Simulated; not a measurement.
**HgTe (h-MgO (five-fold) type): from bands to localised orbitals**

Aim: build maximally localised Wannier functions for HgTe (h-MgO (five-fold) type) from several sets of trial orbitals, and check spreads and centres, and how well the models interpolate the bands. Plan: PBE, anion s p, 6×6×2; PBE, anion s p, 6×6×4; PBE, anion p, 6×6×2; PBE, metal d and anion p, 6×6×2; PBE, metal d, 6×6×2; r2SCAN, anion s p, 6×6×2; r2SCAN, anion p, 6×6×2; r2SCAN, metal d and anion p, 6×6×2 (level, trial orbitals, Wannier mesh).

Computed with an electronic-structure code (plane waves, PAW, unless a step's input says otherwise).

2 further runs of the same task are left out: 2 that didn't finish.

## (1) Starting point

The structure is hexagonal, space group P6_3/mmc (No. 194). The conventional cell has a = 4.820 Å, b = 4.820 Å, c = 7.196 Å, α = 90.00°, β = 90.00°, γ = 120.00°. Hg (site symmetry -6m2) is surrounded by 3 Te at 2.78 Å. Te (site symmetry -6m2) has 3 Hg at 2.78 Å as nearest neighbours.

Structure file:

```xyz
4
Lattice="4.8195 0.0000 0.0000 -2.4098 4.1738 0.0000 0.0000 0.0000 7.1962" Properties=species:S:1:pos:R:3 pbc="T T T"
Hg    0.0000    2.7825    1.7991
Hg    2.4098    1.3913    5.3972
Te    2.4098    1.3913    1.7991
Te    0.0000    2.7825    5.3972
```

The cell was relaxed beforehand with r2SCAN; those runs aren't shown. No run includes spin-orbit coupling, which matters for Hg, Te.

## (2) PBE, anion s p, 6×6×2

The input, input.yaml:

```yaml
crystal:
  lattice:
    - [4.8195131645, 0.0, 0.0]
    - [-2.4097565823, 4.1738208343, 0.0]
    - [0.0, 0.0, 7.1962058636]
  atoms:
    - { symbol: Hg, position: [0.3333333333, 0.6666666667, 0.25] }
    - { symbol: Hg, position: [0.6666666667, 0.3333333333, 0.75] }
    - { symbol: Te, position: [0.6666666667, 0.3333333333, 0.25] }
    - { symbol: Te, position: [0.3333333333, 0.6666666667, 0.75] }
kpoints:
  mp_grid: { grid: [6, 6, 4] }
  band_path:
    path:
      - [[0.0, 0.0, 0.0], [0.5, -3.542717464907e-18, -7.193396768046e-19], [0.3333333333333, 0.3333333333333, -4.795597845331e-19], [0.0, 0.0, 0.0], [6.21940145168e-36, -2.013904550759e-36, 0.5], [0.5, -3.462144339865e-18, 0.5], [0.3333333333333, 0.3333333333333, 0.5], [6.21940145168e-36, -2.013904550759e-36, 0.5]]
      - [[0.5, -3.462144339865e-18, 0.5], [0.5, -3.542717464907e-18, -7.193396768046e-19]]
      - [[0.3333333333333, 0.3333333333333, 0.5], [0.3333333333333, 0.3333333333333, -4.795597845331e-19]]
    npoints: 10
hamiltonian:
  xc: pbe
scf:
  occupations: { method: fermi_dirac, width: 0.02 }
  n_extra_bands: 6
output:
  forces: false
  stress: false
  eigenvalues: true
  wannier:
    kmesh: [6, 6, 2]
    projections: [{ species: Te, l: s, shell: 5 }, { species: Te, l: p, shell: 5 }]
    minimise: true
    write_hr: true
    conv_tol: 1.0e-08
    max_iter: 3000
```

The run is started by

```console
$ dft run input.yaml --threads 4 --pin off --max-ram 3686MiB --backend cpu --events-out ev --progress --plain --runs-dir out
```

Output:

```text
Warning: RAYON_NUM_THREADS=4 ignored (pool sized by the plan → 4); use --threads N
scf.n_extra_bands = 6 over 36 filled bands (N_el = 72.0): the run solves 42 bands
Engine: dft, aarch64-unknown-linux-gnu
Pseudopotentials: kind: paw
Pseudopotential: Hg, paw, valence charge 20, recommended cutoff 420 eV (normal), Hg.paw
Pseudopotential: Te, paw, valence charge 16, recommended cutoff 420 eV (normal), Te.paw
Functional definition: PBE
  parameter kappa = 0.804
  parameter beta = 0.06672455060314922
  exchange = pbe_x(kappa = kappa, mu = beta*pi^2/3)
  correlation = pbe_c(beta = beta)
Crystal: 4 atoms, lattice volume = 144.757 Å³
Basis set: ecut = 420 eV, 2821 PW (Γ)
Bands: 42, of which v1, the nominal top of the filled ones, is band 36 counted from 1 (35 counted from 0)
Symmetry: 24 space group operations
Space group: P63/mmc (ITA 194), of the structure as read, at distance tolerance 5.3e-5 Å
k-points: 21 of 144
Non-local potential: Hg, projectors of the file, l = 0: 3, l = 1: 2, l = 2: 2, l = 3: 1
Non-local potential: Te, projectors of the file, l = 0: 2, l = 1: 2, l = 2: 2, l = 3: 2
PAW form: soft (Blöchl's): semilocal exchange-correlation on the pseudo side does not see the compensation charge
PAW one-centre angular grid: Hg, 590 points (default); XC on 64 Gauss nodes
PAW one-centre angular grid: Te, 590 points (default); XC on 64 Gauss nodes
Initial density: superposition of atomic densities (neutral atoms: chi_scale 0, normalization atom), corrected by the library's trained network
Initial wavefunctions: pseudopotential atomic-orbital guess
Functional: x = pbe(κ = 0.804, μ = 0.2195149727645171), c = pbe(β = 0.06672455060314922)
SCF iter   1: F=—  HF=-41586.903425 eV  |F-HF|=—  |Δ(HF+E_count)|=         —  Δρ=1.07e-3  dr2=2.37e-3  ethr=1.77e-3  ⟨swp⟩=7.8  Hψ=3637  notcnv=0
preconditioner: auto → LDOS  [insulator: Δε(μ)=0.052 eV  Ē_g=9.546 eV  σ=0.020 eV  W_gap=0.52  n_scr=34 (ndim 8)  ℏωp=18.5 eV  f_vac=0.179  D(μ)=1.73/eV (n_scr^D=2)  ε∞_Penn≈4.8  β→1.0]
SCF iter   2: F=—  HF=-41586.905402 eV  |F-HF|=—  |Δ(HF+E_count)|=   1.98e-3  Δρ=3.44e-4  dr2=1.70e-4  ethr=3.29e-6  ⟨swp⟩=3.2  Hψ=1939  notcnv=0  defer=32
SCF iter   3: F=—  HF=-41586.905409 eV  |F-HF|=—  |Δ(HF+E_count)|=   7.28e-6  Δρ=6.96e-5  dr2=6.85e-6  ethr=2.37e-7  ⟨swp⟩=2.0  Hψ=1232  notcnv=0  defer=32
SCF iter   4: F=—  HF=-41586.905414 eV  |F-HF|=—  |Δ(HF+E_count)|=   4.04e-6  Δρ=3.52e-5  dr2=1.67e-6  ethr=9.51e-9  ⟨swp⟩=2.4  Hψ=1423  notcnv=0  defer=32
SCF iter   5: F=—  HF=-41586.905413 eV  |F-HF|=—  |Δ(HF+E_count)|=   2.05e-7  Δρ=9.97e-6  dr2=1.07e-7  ethr=2.32e-9  ⟨swp⟩=2.0  Hψ=1565  notcnv=0  defer=32
SCF iter   6: F=-41586.905413 eV  HF=-41586.905413 eV  |F-HF|=3.22e-9  |Δ(HF+E_count)|=   2.06e-8  Δρ=2.21e-6  dr2=5.80e-9  ethr=1.39e-10  ⟨swp⟩=7.0  Hψ=2475  notcnv=0
SCF 1 converged in 6 iterations: F = -41586.905413 eV  dr2 = 5.80e-9
NSCF: frozen V_eff on 93 k-points
NSCF: frozen V_eff on 18 k-points
WARN: eigensolver did not converge (k=6): 1 band(s) unlocked after 20 sweeps at ethr=3.16e-12 eV (storage-precision floor; scheduled 1.00e-12 eV) (lowest unlocked band 41, counted from 0; max residual 9.13e-6 eV among the unlocked bands, 9.13e-6 eV over every band; other slots of this pass that fall short are told together in one closing line; warning suppressed until the next SCF loop or pass starts)
the Wannier pass solved 18 of the 72 points of its mesh, and has the states at the others by symmetry: states obtained by the crystal's operations at points that were solved too leave a residual of 3.63e-13 eV (read by the count's bands and the next), within 8.33e-6 eV
NSCF: frozen V_eff on 18 k-points
the Wannier pass solved 18 of the 72 points of its mesh, and has the states at the others by symmetry: states obtained by the crystal's operations at points that were solved too leave a residual of 4.67e-13 eV (read by the count's bands and the next), within 8.33e-6 eV
SCF converged after 6 iterations
Free energy (F): -41586.905413 eV
Harris-Foulkes:  -41586.905413 eV  (|F-HF|=3.22e-9)
Internal energy: -41586.902791 eV  (E = F + TS)
E sigma→0 (E₀):  -41586.904102 eV
Entropy (-TS):   -0.002622 eV (-0.656 meV/atom)
Fermi energy:    7.420731 eV
--- Per-component energies (eV) ---
  E_band       = -1603.061582
  E_kinetic    = 1567.044784
  E_local      = -9914.069936  (includes V_loc(G=0)·N_el)
  E_nonlocal   = -475.022922
  E_hartree    = 4796.571691
  E_xc         = -688.092279
  E_vxc        = -731.010920  (∫ρ·V_xc dr)
  E_paw        = -29214.009972  (= ΣΔE_a)
  E_vpaw       = -1643.154193  (= ΣTr[D̂ρ^β])
  E_aug_tail   = 0.001460  (compensation charges beyond the density's cutoff)
  E_ewald      = -7659.325618
  E_smearing   = -0.002622  (= −TS)
  E_closure    = -0.000000  (closes the sum)
  Σ components = -41586.905413   (vs F -41586.905413, Δ=0.00e0)
--- Band table (eV; the first three rows and the last of 21) ---
  k-point 0: bands = ["-107.1033", "-107.1033", "-55.5923", "-55.5923", "-55.5922", "-55.5922", "-55.4960", "-55.4959", "-28.8888", "-28.8888", "-28.8887", "-28.8887", "-28.7376", "-28.7376", "-28.7371", "-28.7371", "-28.6948", "-28.6947", "-3.8909", "-3.4423", "0.3855", "0.3855", "0.3957", "0.3957", "1.0338", "1.0338", "1.1056", "1.1264", "1.1264", "1.5766", "4.3902", "6.0605", "6.7372", "6.7656", "6.7656", "7.3973", "7.3973", "7.4823", "11.8357", "11.8357", "12.8497", "12.8497"]
  k-point 1: bands = ["-107.1033", "-107.1033", "-55.5923", "-55.5923", "-55.5922", "-55.5922", "-55.4960", "-55.4959", "-28.8887", "-28.8887", "-28.8887", "-28.8887", "-28.7376", "-28.7376", "-28.7372", "-28.7372", "-28.6947", "-28.6947", "-3.8248", "-3.5066", "0.3850", "0.3850", "0.3920", "0.3920", "1.0492", "1.0492", "1.1145", "1.1145", "1.1155", "1.4112", "4.7419", "6.0927", "6.4040", "6.8562", "6.8562", "7.3039", "7.3039", "7.9131", "11.8904", "11.8904", "12.3403", "12.5782"]
  k-point 2: bands = ["-107.1033", "-107.1033", "-55.5922", "-55.5922", "-55.5922", "-55.5922", "-55.4960", "-55.4960", "-28.8887", "-28.8887", "-28.8887", "-28.8887", "-28.7373", "-28.7373", "-28.7373", "-28.7373", "-28.6947", "-28.6947", "-3.6649", "-3.6649", "0.3864", "0.3864", "0.3864", "0.3864", "1.0835", "1.0835", "1.0835", "1.0835", "1.1963", "1.1963", "5.3684", "5.3684", "7.0784", "7.0784", "7.0784", "7.0784", "7.3649", "7.3649", "12.1394", "12.1394", "12.1394", "12.1394"]
  k-point 20: bands = ["-107.1033", "-107.1033", "-55.5923", "-55.5923", "-55.5923", "-55.5923", "-55.4960", "-55.4960", "-28.8895", "-28.8895", "-28.8893", "-28.8893", "-28.7374", "-28.7374", "-28.7374", "-28.7374", "-28.6942", "-28.6942", "-3.1816", "-3.1816", "0.7208", "0.7208", "0.7372", "0.7372", "0.9302", "0.9302", "1.0477", "1.0477", "1.3353", "1.3353", "2.5198", "2.5198", "4.7385", "4.7385", "7.3230", "7.3230", "10.6625", "10.6625", "10.9489", "10.9489", "13.5540", "13.5540"]
Wannier search: line search 1 of at most 3000: gauge-dependent spread (as the search counts it) 4.0803470 Å², largest recent change 8.1e-1 Å² and fall left 1.8e-2 Å² against conv_tol 1.0e-8 Å², 0 stops escaped
```

Run time: 12 s. Hardware: 4 threads of Arm Neoverse V1, shared host; peak memory 0.56 GiB.

The eigensolver's warning concerns residuals under 0.0001 eV, too small to move the results.

wannier.win names the bands that the functions span: 19-20, combinations of 31-38 (counted from 1; 36 are filled by count, though the bands overlap). Combinations are drawn from entangled bands, so such a model needn't follow any one band.

The head of wannier.spreads.toml:

```toml
omega_i_ang2 = 24.4675754476566
omega_d_ang2 = 0.01855414531563496
omega_od_ang2 = 1.7201219865666246
omega_total_ang2 = 26.206251579538858
least_projectability = 0.6453895393628907
b_vectors_match_mmn = true
n_iter = 32
converged = true
rejected_fitted_steps = 0
```

The functions (centres in Å, on-site energies from the highest level of the last filled band):

```
n       x      y      z  spread (Å²)  on-site (eV)  nearest atoms  distance (Å)
1   3.039  1.755  1.950        3.364        -4.814            Te3          0.74
2  -0.630  2.419  5.548        3.364        -4.814            Te4          0.74
3   2.410  1.391  1.297        3.011        -2.736            Te3          0.50
4   1.780  1.755  1.950        3.364        -4.814            Te3          0.74
5   2.410  0.664  1.950        3.364        -4.814            Te3          0.74
6   0.000  2.783  4.896        3.011        -2.736            Te4          0.50
7   0.630  2.419  5.548        3.364        -4.814            Te4          0.74
8   0.000  3.509  5.548        3.364        -4.814            Te4          0.74
```

The largest hoppings ⟨m, 0|H|n, R⟩, one of each Hermitian pair (signs follow the phases of the functions):

```
m  n      R  distance (Å)  t (eV)
2  8  0 0 0          1.26  -2.224
2  7  0 0 0          1.26  -2.224
7  8  0 0 0          1.26  -2.224
1  5  0 0 0          1.26   2.224
1  4  0 0 0          1.26   2.224
4  5  0 0 0          1.26  -2.224
3  5  0 0 0          0.98  -2.032
1  3  0 0 0          0.98   2.032
3  4  0 0 0          0.98  -2.032
2  6  0 0 0          0.98   2.032
6  8  0 0 0          0.98   2.032
6  7  0 0 0          0.98   2.032
7  2  1 0 0          3.56  -0.569
4  5  0 1 0          3.56  -0.569
```

Interpolated bands at the corners of the path, eV from the highest level of the last filled band:

```
point      e1      e2     e3     e4     e5     e6     e7     e8
    Γ  -11.36  -10.91  -3.08  -0.70  -0.70  -0.07  -0.07   0.02
    M  -10.81  -10.64  -4.59  -4.45  -2.10  -1.77  -1.34  -0.68
    K  -10.67  -10.67  -4.27  -4.27  -3.16  -2.25  -1.19  -1.19
    Γ  -11.36  -10.91  -3.08  -0.70  -0.70  -0.07  -0.07   0.02
    A  -11.13  -11.13  -2.04  -2.04  -0.39  -0.39  -0.39  -0.39
    L  -10.71  -10.71  -4.83  -4.83  -1.73  -1.73  -0.38  -0.38
    H  -10.65  -10.65  -4.95  -4.95  -2.73  -2.73  -0.14  -0.14
    A  -11.13  -11.13  -2.04  -2.04  -0.39  -0.39  -0.39  -0.39
    L  -10.71  -10.71  -4.83  -4.83  -1.73  -1.73  -0.38  -0.38
    M  -10.81  -10.64  -4.59  -4.45  -2.10  -1.77  -1.34  -0.68
    H  -10.65  -10.65  -4.95  -4.95  -2.73  -2.73  -0.14  -0.14
    K  -10.67  -10.67  -4.27  -4.27  -3.16  -2.25  -1.19  -1.19
```

Along the path each interpolated band stays within 0.01, 0.01, 0.42, 0.46, 0.54, 0.19, 0.13, 0.09 eV of the nearest computed level, from the lowest band up.

## (3) PBE, anion s p, 6×6×4

Changes to input.yaml since step 2:

```diff
@@ -28,3 +28,3 @@
   wannier:
-    kmesh: [6, 6, 2]
+    kmesh: [6, 6, 4]
     projections: [{ species: Te, l: s, shell: 5 }, { species: Te, l: p, shell: 5 }]
```

The run is started by

```console
$ dft run input.yaml --threads 4 --pin off --max-ram 3686MiB --backend cpu --events-out ev --progress --plain --runs-dir out
```

Output, shortened:

```text
Warning: RAYON_NUM_THREADS=4 ignored (pool sized by the plan → 4); use --threads N
scf.n_extra_bands = 6 over 36 filled bands (N_el = 72.0): the run solves 42 bands
[...]
[... 4 set-up lines as earlier in the session ...]
[...]
Crystal: 4 atoms, lattice volume = 144.757 Å³
Basis set: ecut = 420 eV, 2821 PW (Γ)
Bands: 42, of which v1, the nominal top of the filled ones, is band 36 counted from 1 (35 counted from 0)
[...]
WARN: eigensolver did not converge (k=9): 1 band(s) unlocked after 20 sweeps at ethr=3.12e-12 eV (storage-precision floor; scheduled 1.00e-12 eV) (lowest unlocked band 41, counted from 0; max residual 3.79e-6 eV among the unlocked bands, 3.79e-6 eV over every band; other slots of this [...]
the Wannier pass solved 25 of the 144 points of its mesh, and has the states at the others by symmetry: states obtained by the crystal's operations at points that were solved too leave a residual of 8.26e-13 eV (read by the count's bands and the next), within 5.56e-6 eV
SCF converged after 6 iterations
Free energy (F): -41586.905413 eV
[...]
E sigma→0 (E₀):  -41586.904102 eV
Entropy (-TS):   -0.002622 eV (-0.656 meV/atom)
Fermi energy:    7.420731 eV
[...]
--- Band table (eV; the first three rows and the last of 21) ---
[...]
Wannier search: line search 1 of at most 3000: gauge-dependent spread (as the search counts it) 4.1181111 Å², largest recent change 8.6e-1 Å² and fall left 1.2e-2 Å² against conv_tol 1.0e-8 Å², 0 stops escaped
```

It took 16 s on 4 threads of Arm Neoverse V1, shared host; peak memory 0.66 GiB.

The eigensolver's warning concerns residuals under 0.0001 eV, too small to move the results.

wannier.win names the bands that the functions span: 19-20, combinations of 31-38 (counted from 1; 36 are filled by count, though the bands overlap). Combinations are drawn from entangled bands, so such a model needn't follow any one band.

The head of wannier.spreads.toml:

```toml
omega_i_ang2 = 25.463854657598233
omega_d_ang2 = 0.012269926217888609
omega_od_ang2 = 1.6815887284235636
omega_total_ang2 = 27.157713312239686
least_projectability = 0.645389539413282
b_vectors_match_mmn = true
n_iter = 33
converged = true
rejected_fitted_steps = 1
```

The functions (centres in Å, on-site energies from the highest level of the last filled band):

```
n       x      y      z  spread (Å²)  on-site (eV)  nearest atoms  distance (Å)
1   1.788  1.750  1.963        3.468        -4.687            Te3          0.74
2   0.621  2.424  5.561        3.468        -4.687            Te4          0.74
3   2.410  1.391  1.295        3.176        -3.131            Te3          0.50
4   3.031  1.750  1.963        3.468        -4.687            Te3          0.74
5   2.410  0.674  1.963        3.468        -4.687            Te3          0.74
6   0.000  2.783  4.893        3.176        -3.131            Te4          0.50
7  -0.621  2.424  5.561        3.468        -4.687            Te4          0.74
8   0.000  3.500  5.561        3.468        -4.687            Te4          0.74
```

Along the path each interpolated band stays within 0.00, 0.00, 0.42, 0.42, 0.54, 0.15, 0.03, 0.06 eV of the nearest computed level, from the lowest band up.

(Part 1 of 4 ends here.)
